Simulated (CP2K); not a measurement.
**CH4FOSi (SMILES [CH2][SiH](O)F): UPBE/DZVP-MOLOPT-SR-GTH (core potential)**

What is the energy change on altering one bond length of CH4FOSi at UPBE/DZVP-MOLOPT-SR-GTH (core potential)? 

The calculation is run with CP2K 2026.2.

1 further run of the same task is left out (set aside as unsound or not needed).

**1. The molecule**

The species is CH4FOSi (8 atoms), meant as a doublet with charge 0. As SMILES, `[CH2][SiH](O)F`. The coordinates come from a PBE0-D4/def2-TZVP relaxation. This is one conformer, not always the lowest.

Bond lengths: C1–Si2 1.832 Å, Si2–O3 1.633 Å, Si2–F4 1.599 Å, C1–H5 1.086 Å, C1–H6 1.086 Å, Si2–H7 1.476 Å, O3–H8 0.958 Å. Angles: C1–Si2–O3 112.6°, C1–Si2–F4 106.6°, O3–Si2–F4 110.7°, C1–Si2–H7 114.2°, O3–Si2–H7 105.1°, F4–Si2–H7 107.6°, Si2–C1–H5 122.7°, Si2–C1–H6 122.3°, Si2–O3–H8 118.2°, H5–C1–H6 114.9°.

**2. The energy at UPBE/DZVP-MOLOPT-SR-GTH (core potential)**

Contents of calc.inp:

```
&FORCE_EVAL
    METHOD Quickstep
    &DFT
        BASIS_SET_FILE_NAME BASIS_MOLOPT
        POTENTIAL_FILE_NAME GTH_POTENTIALS
        CHARGE 0
        MULTIPLICITY 2
        UKS T
        &QS
            METHOD GPW
            EPS_DEFAULT 1.0E-10
        &END
        &MGRID
            CUTOFF 400
            REL_CUTOFF 50
            NGRIDS 4
        &END
        &POISSON
            PERIODIC NONE
            POISSON_SOLVER MULTIPOLE
        &END
        &SCF
            SCF_GUESS ATOMIC
            EPS_SCF 1.0E-06
            MAX_SCF 30
            &OT ON
                MINIMIZER DIIS
                PRECONDITIONER FULL_SINGLE_INVERSE
            &END
            &OUTER_SCF
                EPS_SCF 1.0E-06
                MAX_SCF 5
            &END
        &END
        &XC
            &XC_FUNCTIONAL PBE
            &END
        &END
        &PRINT
            &MOMENTS
                PERIODIC F
                REFERENCE COM
                MAX_MOMENT 1
            &END
            &MO_CUBES
                NLUMO 5
                NHOMO -1
                WRITE_CUBE F
            &END
            &HIRSHFELD OFF
            &END
        &END
    &END
    &SUBSYS
        &CELL
            ABC [angstrom] 10.3 9.9 9.8
            PERIODIC NONE
        &END
        &COORD
            C      4.119000     5.418300     5.092400
            Si     5.625200     4.642600     4.396500
            O      6.612100     4.042900     5.551400
            F      6.371400     5.773000     3.547400
            H      3.760600     6.392400     4.774600
            H      3.489200     4.914500     5.819500
            H      5.359200     3.507600     3.490500
            H      6.810800     4.594600     6.309500
        &END
        &KIND C
            BASIS_SET DZVP-MOLOPT-SR-GTH-q4
            POTENTIAL GTH-PBE-q4
        &END
        &KIND Si
            BASIS_SET DZVP-MOLOPT-SR-GTH-q4
            POTENTIAL GTH-PBE-q4
        &END
        &KIND O
            BASIS_SET DZVP-MOLOPT-SR-GTH-q6
            POTENTIAL GTH-PBE-q6
        &END
        &KIND F
            BASIS_SET DZVP-MOLOPT-SR-GTH-q7
            POTENTIAL GTH-PBE-q7
        &END
        &KIND H
            BASIS_SET DZVP-MOLOPT-SR-GTH-q1
            POTENTIAL GTH-PBE-q1
        &END
    &END
&END

&GLOBAL
    PROJECT_NAME calc
    RUN_TYPE ENERGY
    PRINT_LEVEL MEDIUM
&END
```

Run with:

```bash
OMP_NUM_THREADS=1 cp2k.psmp -i calc.inp > calc.out 2>&1
```

Output:

```text
CP2K| version string:                                       CP2K version 2026.2
[...]
 GLOBAL| Method name                                                        CP2K
[...]
 GLOBAL| Run type                                                         ENERGY
[...]
 DFT| Spin unrestricted (spin-polarized) Kohn-Sham calculation               UKS
 DFT| Multiplicity                                                             2
[...]
 DFT| Charge                                                                   0
[...]
 FUNCTIONAL| PBE:
 QS| Method:                                                                 GPW
[...]
 QS| Density cutoff [a.u.]:                                                200.0
[...]
 QS| Relative density cutoff [a.u.]:                                        25.0
[...]
                             - Atoms:                                          8
[...]
                             - Spherical basis functions:                     72
[...]
 Number of electrons:                                                         13
[...]
     1 OT DIIS     0.80E-01    1.5     0.10345768       -48.5250398764 -4.85E+01
[...]
    13 OT DIIS     0.80E-01    1.6     0.00000084       -52.2972156047 -1.34E-09
  *** SCF run converged in    13 steps ***
[...]
  Overlap energy of the core charge distribution:               0.00000076215183
  Self energy of the core charge distribution:               -135.07353599174550
  Core Hamiltonian energy:                                     38.60736715167011
  Hartree energy:                                              56.79330028468353
  Exchange-correlation energy:                                -12.62434781145811
  Total energy:                                               -52.29721560469814
[...]
                     Mulliken Population Analysis
 #  Atom  Element  Kind  Atomic population (alpha,beta) Net charge  Spin moment
       1     C        1         2.566936     1.624655    -0.191591     0.942281
       2     Si       2         1.757011     1.708912     0.534077     0.048099
       3     O        3         3.184775     3.169203    -0.353978     0.015571
       4     F        4         3.663646     3.662411    -0.326058     0.001235
       5     H        5         0.461058     0.471530     0.067412    -0.010472
       6     H        5         0.462182     0.472641     0.065178    -0.010459
       7     H        5         0.480786     0.465783     0.053431     0.015003
       8     H        5         0.423607     0.424865     0.151529    -0.001258
 # Total charge and spin       13.000000    12.000000    -0.000000     1.000000
[...]
  Dipole moment [Debye]
    X= -0.1292503E+01 Y=  0.4834614E+00 Z=  0.1666090E+01  Total=      2.1633666
[...]
 HOMO - LUMO gap [eV] :    4.030901
 ENERGY| Total FORCE_EVAL ( QS ) energy [hartree]            -52.297215604698138
[...]
```

Wall time 70 s (1 thread of Arm Neoverse V2, shared host); peak memory 0.95 GiB.

**3. The distorted shape at the same level**

Contents of mol.inp:

```
&GLOBAL
  PROJECT_NAME mol
  RUN_TYPE ENERGY
  PRINT_LEVEL MEDIUM
&END

&FORCE_EVAL
  METHOD QUICKSTEP
  &DFT
    BASIS_SET_FILE_NAME BASIS_MOLOPT
    POTENTIAL_FILE_NAME GTH_POTENTIALS
    CHARGE 0
    MULTIPLICITY 2
    LSD T
    # Quickstep
    &QS
      METHOD GPW
      EPS_DEFAULT 1.0E-10
    &END
    # real-space grids
    &MGRID
      CUTOFF 400
      REL_CUTOFF 50
      NGRIDS 4
    &END
    # cluster boundary conditions
    &POISSON
      PERIODIC NONE
      POISSON_SOLVER MULTIPOLE
    &END
    &SCF
      SCF_GUESS ATOMIC
      EPS_SCF 1.0E-06
      MAX_SCF 40
      &OT ON
        MINIMIZER CG
        PRECONDITIONER FULL_ALL
      &END
      &OUTER_SCF
        EPS_SCF 1.0E-06
        MAX_SCF 5
      &END
    &END
    # functional
    &XC
      &XC_FUNCTIONAL PBE
      &END
    &END
    &PRINT
      &MOMENTS
        PERIODIC F
        REFERENCE COM
        MAX_MOMENT 1
      &END
      &MO_CUBES
        NLUMO 1
        NHOMO -1
        WRITE_CUBE F
      &END
      &HIRSHFELD OFF
      &END
    &END
  &END
  # atoms, cell and kinds
  &SUBSYS
    &CELL
      ABC [angstrom] 10.5 10 9.8
      PERIODIC NONE
    &END
    &COORD
      SCALED T
      C    0.39105090   0.55264780   0.53028429
      Si   0.55601576   0.46344220   0.44862245
      O    0.65000624   0.40347220   0.56646939
      F    0.62708243   0.57648220   0.36197959
      H    0.35691757   0.65005780   0.49785571
      H    0.33106995   0.50226780   0.60447816
      H    0.53068243   0.34994220   0.35617347
      H    0.66893005   0.45864220   0.64382653
    &END
    &KIND C
      BASIS_SET DZVP-MOLOPT-SR-GTH-q4
      POTENTIAL GTH-PBE-q4
    &END
    &KIND Si
      BASIS_SET DZVP-MOLOPT-SR-GTH-q4
      POTENTIAL GTH-PBE-q4
    &END
    &KIND O
      BASIS_SET DZVP-MOLOPT-SR-GTH-q6
      POTENTIAL GTH-PBE-q6
    &END
    &KIND F
      BASIS_SET DZVP-MOLOPT-SR-GTH-q7
      POTENTIAL GTH-PBE-q7
    &END
    &KIND H
      BASIS_SET DZVP-MOLOPT-SR-GTH-q1
      POTENTIAL GTH-PBE-q1
    &END
  &END
&END
```

Run with:

```bash
OMP_NUM_THREADS=1 cp2k.psmp -i mol.inp > mol.out 2>&1
```

Output, shortened:

```text
CP2K| version string:                                       CP2K version 2026.2
[...]
 GLOBAL| Method name                                                        CP2K
[...]
 GLOBAL| Run type                                                         ENERGY
[...]
 DFT| Spin unrestricted (spin-polarized) Kohn-Sham calculation               UKS
 DFT| Multiplicity                                                             2
[...]
 DFT| Charge                                                                   0
[...]
 FUNCTIONAL| PBE:
 QS| Method:                                                                 GPW
[...]
 QS| Density cutoff [a.u.]:                                                200.0
[...]
 QS| Relative density cutoff [a.u.]:                                        25.0
[...]
                             - Atoms:                                          8
[...]
                             - Spherical basis functions:                     72
[...]
 Number of electrons:                                                         13
[...]
     1 OT CG       0.15E+00    1.5     0.12459293       -48.7154828735 -4.87E+01
[...]
     3 OT CG       0.20E+00    1.8     0.00000045       -52.2782638998 -4.52E-10
  *** SCF run converged in     3 steps ***
[...]
  Overlap energy of the core charge distribution:               0.00000076006581
  Self energy of the core charge distribution:               -135.07353599174550
  Core Hamiltonian energy:                                     38.40928833519067
  Hartree energy:                                              56.94535115631632
  Exchange-correlation energy:                                -12.55936815966083
  Total energy:                                               -52.27826389983354
[...]
                     Mulliken Population Analysis
 #  Atom  Element  Kind  Atomic population (alpha,beta) Net charge  Spin moment
       1     C        1         2.588254     1.602107    -0.190361     0.986147
       2     Si       2         1.747182     1.727079     0.525739     0.020103
       3     O        3         3.175050     3.170840    -0.345890     0.004210
       4     F        4         3.657752     3.658294    -0.316045    -0.000542
[...]
  Dipole moment [Debye]
    X= -0.7963185E+00 Y=  0.2399771E+00 Z=  0.1462011E+01  Total=      1.6820190
[...]
 HOMO - LUMO gap [eV] :    4.308233
 ENERGY| Total FORCE_EVAL ( QS ) energy [hartree]            -52.278263899833540
[...]
```

Wall time 1.9 min (1 thread of Arm Neoverse V2, shared host); peak memory 1 GiB.

**4. Results**

Level: UPBE/DZVP-MOLOPT-SR-GTH (core potential).

| quantity | value |
| --- | --- |
| first shape: total energy | -52.29722 Eh |
| first shape: dipole moment | 2.16 D |
| first shape: HOMO energy (highest over α and β) | -6.12 eV |
| first shape: LUMO energy (lowest over α and β) | -3.70 eV |
| first shape: ⟨S²⟩ | 0.754 |
| distorted shape: total energy | -52.27826 Eh |
| distorted shape: dipole moment | 1.68 D |
| distorted shape: HOMO energy (highest over α and β) | -5.67 eV |
| distorted shape: LUMO energy (lowest over α and β) | -3.11 eV |
| distorted shape: ⟨S²⟩ | 0.755 |
| energy change with the C1–Si2 bond stretched from 1.832 to 2.106 Å | 0.516 eV |

What this shows: With the C1–Si2 bond stretched from 1.832 to 2.106 Å the energy rises by 0.52 eV (11.9 kcal/mol). The first shape isn't relaxed at this level, so the change isn't measured from a minimum.
